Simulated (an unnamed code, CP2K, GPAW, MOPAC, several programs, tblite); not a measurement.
# AgYTe2 (ordering on rocksalt) from semi-empirical methods to plane-wave DFT

An ordered 4-atom cell of AgYTe2 on the rocksalt lattice (R-3m), relaxed with r2SCAN in the unnamed code, was computed with several methods. The symmetry is R-3m (No. 166, trigonal); a = 4.398 Å, c = 21.017 Å in the conventional setting, 29.34 Å³ an atom. Ag has 6 Te at 3.07 Å; Y has 6 Te at 3.10 Å; Te has 3 Ag at 3.07 Å and 3 Y at 3.10 Å. No spin polarisation and no zero-point or thermal motion; the cell was built from a prototype and may be hypothetical.

```cif
data_structure
_symmetry_space_group_name_H-M 'R-3m:H'
_symmetry_Int_Tables_number 166
_cell_length_a 4.3979
_cell_length_b 4.3979
_cell_length_c 21.0165
_cell_angle_alpha 90.000
_cell_angle_beta 90.000
_cell_angle_gamma 120.000
_cell_volume 352.03
loop_
_atom_site_label
_atom_site_type_symbol
_atom_site_symmetry_multiplicity
_atom_site_Wyckoff_symbol
_atom_site_fract_x
_atom_site_fract_y
_atom_site_fract_z
_atom_site_occupancy
Ag1 Ag 3 a 0.00000 0.00000 0.00000 1
Y1 Y 3 b 0.66667 0.33333 0.83333 1
Te1 Te 6 c 0.33333 0.66667 0.91774 1
```

Gaps and times are for a single point on this cell; volume and bulk modulus come from each method's own relaxation or energy curve at fixed shape, which is too stiff where a cell has free coordinates or axes. Times are rough, from shared hosts (Arm Neoverse V2), and each method has its own mesh and cell size. A dagger marks a closed or tiny gap in a crystal that DFT finds insulating: a failure of the method or a wrong SCF state. A double dagger marks a value from a curve with shape and coordinates held. PM7 (MOPAC): levels, charges or heat of formation failed a check of plausibility, so no values are given. PM7 (MOPAC), GFN1-xTB (tblite), GFN2-xTB (tblite) treat a cluster of cells at its zone centre, which samples few k points: where these miss a band edge, the gap comes out too large for that reason alone. Gaps from k meshes are read at a limited set of points (mesh, symmetry points, PBE's band edges), so each method's own least gap may be somewhat smaller. xTB and the PM methods were fitted mostly to molecules, and can miss a solid's gap by electronvolts. Minimal bases can be far off for gaps. GLLB-SC's gap includes the derivative discontinuity. d marks a direct gap, i an indirect one (no mark: not told apart), a dash a value that wasn't computed or didn't pass its checks.

```csv
method,kind,gap (eV),own volume (Å³/atom),bulk modulus (GPa),atoms computed,processor time
light PBE (260 eV and a coarse mesh),light plane-wave,0.83 i,–,–,4,2.2 s
GFN1-xTB (tblite),tight binding,0.82,–,–,108,–
PBE,semilocal,0.83 i,29.46,52‡,4,15 s
PM7 (MOPAC),semi-empirical,–,–,–,108,–
PBE/single zeta (GPAW),small basis,0.85 i,–,–,4,–
r2SCAN,semilocal,1.19 i,29.34,55‡,4,33 s
PBE/SZV (CP2K),small basis,0.60 i,30.01‡,55‡,4,–
GFN2-xTB (tblite),tight binding,0.21†,–,–,108,–
PBE/DZVP (CP2K),small basis,0.85 i,29.69‡,52‡,4,–
GLLB-SC (GPAW),model potential,1.74,–,–,4,–
```

Against r2SCAN (1.19 eV) and with closed or daggered gaps left aside, the nearest gap at the points sampled is that of PBE/single zeta (GPAW) (-0.34 eV) and the farthest that of PBE/SZV (CP2K) (-0.59 eV). r2SCAN is only a yardstick of convenience: semilocal gaps usually lie below measured ones, which GLLB-SC and hybrids aim to mend.

Volumes against r2SCAN's: PBE +0.4 %.

Runs without a result: PM6 (MOPAC) (single point, out of time).

No spin-orbit coupling is included; it can move band edges with weight on the heavy atoms by tenths of an eV.
